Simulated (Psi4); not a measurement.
**CsF (SMILES [F][Cs]) at r2SCAN/def2-TZVP (core potential, sweep point 8)**

What is the vertical ionisation energy of CsF at r2SCAN/def2-TZVP (core potential, sweep point 8)? 

The results are computed with Psi4 1.11.

4 further runs of the same task are left out: 4 set aside as unsound or not needed.

## 1. The structure to begin with

The species is CsF (2 atoms), meant as a singlet with charge 0. SMILES: `[F][Cs]`. The bond length is the measured one.

Bond lengths: F1–Cs2 2.345 Å.

## 2. A single-point energy at r2SCAN/def2-TZVP (core potential, sweep point 8)

The input, run.py:

```python
import psi4

psi4.set_memory(1600000000)
psi4.set_num_threads(1)
psi4.set_output_file('output.dat', False)

mol = psi4.geometry("""
0 1
F      0.000000     0.000000     0.000000
Cs     0.000000     0.000000     2.345351
symmetry c1
""")

psi4.set_options({
    'basis': 'def2-TZVP',
    'reference': 'rks',
    'puream': True,
    'scf_type': 'pk',
    'dft_radial_points': 250,
    'dft_spherical_points': 1202,
})

E, wfn = psi4.energy('r2scan', molecule=mol, return_wfn=True)
print('E =', round(E, 9))
```

Command:

```console
$ python run.py
```

output.dat:

```text
[...]
    !!!  WARNING: ECP capability is in beta. Please check occupations closely.  !!!
[...]
  Running in c1 symmetry.
[...]
  Nuclear repulsion =   18.275880268782796
[...]
  Multiplicity = 1
[...]
  Nalpha       = 9
  Nbeta        = 9
[...]
    Number of basis functions: 60
[...]
   @RKS iter   1:  -119.88609917630642   -5.24018e-01   1.15081e-02 DIIS/ADIIS
[...]
   @RKS iter   9:  -120.06451895508907   -1.48265e-09   3.39488e-07 DIIS
[...]
    Orbital Energies [Eh]
    ---------------------
    Doubly Occupied:
       1A    -24.274862     2A     -0.992357     3A     -0.907849
       4A     -0.482996     5A     -0.482996     6A     -0.467236
       7A     -0.192913     8A     -0.192913     9A     -0.183670
[...]
  @RKS Final Energy:  -120.06451895508907
   => Energetics <=
    Nuclear Repulsion Energy =             18.2758802687827959
    One-Electron Energy =                -211.4366461995754207
    Two-Electron Energy =                  86.8381617840555720
    DFT Exchange-Correlation Energy =     -13.7419148083520160
    Empirical Dispersion Energy =           0.0000000000000000
    VV10 Nonlocal Energy =                  0.0000000000000000
    Total Energy =                       -120.0645189550890706
[...]
 Multipole Moments:
 ------------------------------------------------------------------------------------
     Multipole            Electronic (a.u.)      Nuclear  (a.u.)        Total (a.u.)
 ------------------------------------------------------------------------------------
 L = 1.  Multiply by 2.5417464519 to convert [e a0] to [Debye]
 Dipole X            :         -0.0000000            0.0000000           -0.0000000
 Dipole Y            :         -0.0000000            0.0000000           -0.0000000
 Dipole Z            :         32.8732048          -29.9110066            2.9621983
 Magnitude           :                                                    2.9621983
[...]
```

Standard output:

```text
E = -120.064518955
```

Wall time 29 s (1 thread of Intel Xeon Platinum 8488C (Sapphire Rapids), shared host); peak memory 1.3 GiB.

## 3. The doublet cation

The input, run.py:

```python
import psi4

psi4.set_memory('1600 MB')
psi4.set_num_threads(1)
psi4.set_output_file('output.dat', False)

m = psi4.geometry("""
1 2
F      0.000000     0.000000     0.000000
Cs     0.000000     0.000000     2.345351
symmetry c1
""")

options = {'basis': 'def2-TZVP', 'reference': 'uks', 'puream': True, 'scf_type': 'pk', 'dft_radial_points': 250, 'dft_spherical_points': 1202, 'maxiter': 150}
psi4.set_options(options)

E, wfn = psi4.energy("r2scan", molecule=m, return_wfn=True)
print(f'r2scan energy: {E:.10f} Eh')
```

Command:

```console
$ python run.py
```

output.dat:

```text
[...]
    !!!  WARNING: ECP capability is in beta. Please check occupations closely.  !!!
[...]
  Running in c1 symmetry.
[...]
  Nuclear repulsion =   18.275880268782796
[...]
  Multiplicity = 2
[...]
  Nalpha       = 9
  Nbeta        = 8
[...]
    Number of basis functions: 60
[...]
   @UKS iter   1:  -119.70719222358809   -3.45112e-01   3.29961e-03 DIIS/ADIIS
[...]
   @UKS iter   8:  -119.72370517746813   -7.00611e-09   2.59493e-07 DIIS
[...]
   @S^2 Observed:                7.529932724E-01
[...]
    Orbital Energies [Eh]
    ---------------------
    Alpha Occupied:
       1A    -24.779746     2A     -1.395681     3A     -1.230359
       4A     -0.777461     5A     -0.717785     6A     -0.717785
       7A     -0.651894     8A     -0.622809     9A     -0.622809
    Alpha Virtual:
      10A     -0.169435    11A     -0.132884    12A     -0.132883
      13A     -0.127896    14A     -0.127896    15A     -0.107262
      16A     -0.096005    17A     -0.096005    18A     -0.086970
      19A     -0.058310    20A     -0.043292    21A     -0.043292
      22A     -0.041904    23A     -0.041904    24A     -0.037557
      25A      0.135187    26A      0.135187    27A      0.149360
[...]
  @UKS Final Energy:  -119.72370517746813
   => Energetics <=
    Nuclear Repulsion Energy =             18.2758802687827959
    One-Electron Energy =                -205.1698649157807210
    Two-Electron Energy =                  80.5844033825015345
    DFT Exchange-Correlation Energy =     -13.4141239129717462
    Empirical Dispersion Energy =           0.0000000000000000
    VV10 Nonlocal Energy =                  0.0000000000000000
    Total Energy =                       -119.7237051774681333
[...]
 Multipole Moments:
 ------------------------------------------------------------------------------------
     Multipole            Electronic (a.u.)      Nuclear  (a.u.)        Total (a.u.)
 ------------------------------------------------------------------------------------
 L = 1.  Multiply by 2.5417464519 to convert [e a0] to [Debye]
 Dipole X            :         -0.0000004            0.0000000           -0.0000004
 Dipole Y            :         -0.0000000            0.0000000           -0.0000000
 Dipole Z            :         30.6000416          -29.9110066            0.6890350
 Magnitude           :                                                    0.6890350
[...]
```

Standard output:

```text
r2scan energy: -119.7237051775 Eh
```

Run time: 39 s. Hardware: 1 thread of Intel Xeon Platinum 8488C (Sapphire Rapids), shared host; peak memory 1.3 GiB.

## 4. Outcome

At r2SCAN/def2-TZVP (core potential, sweep point 8):

```
                                          quantity          value
                         singlet CsF: total energy  -120.06452 Eh
                        singlet CsF: dipole moment         7.53 D
                          singlet CsF: HOMO energy       -5.00 eV
                          singlet CsF: LUMO energy       -0.65 eV
                        singlet CsF: HOMO–LUMO gap        4.35 eV
                      doublet cation: total energy  -119.72371 Eh
doublet cation: HOMO energy (highest over α and β)      -16.21 eV
 doublet cation: LUMO energy (lowest over α and β)      -13.49 eV
                              doublet cation: ⟨S²⟩          0.753
vertical ionisation energy (to the doublet cation)       9.274 eV
```

In words: Removing an electron at fixed nuclei costs 9.27 eV (895 kJ/mol). −ε(HOMO) before ionisation, 5.00 eV, is 4.28 eV below this ionisation energy.
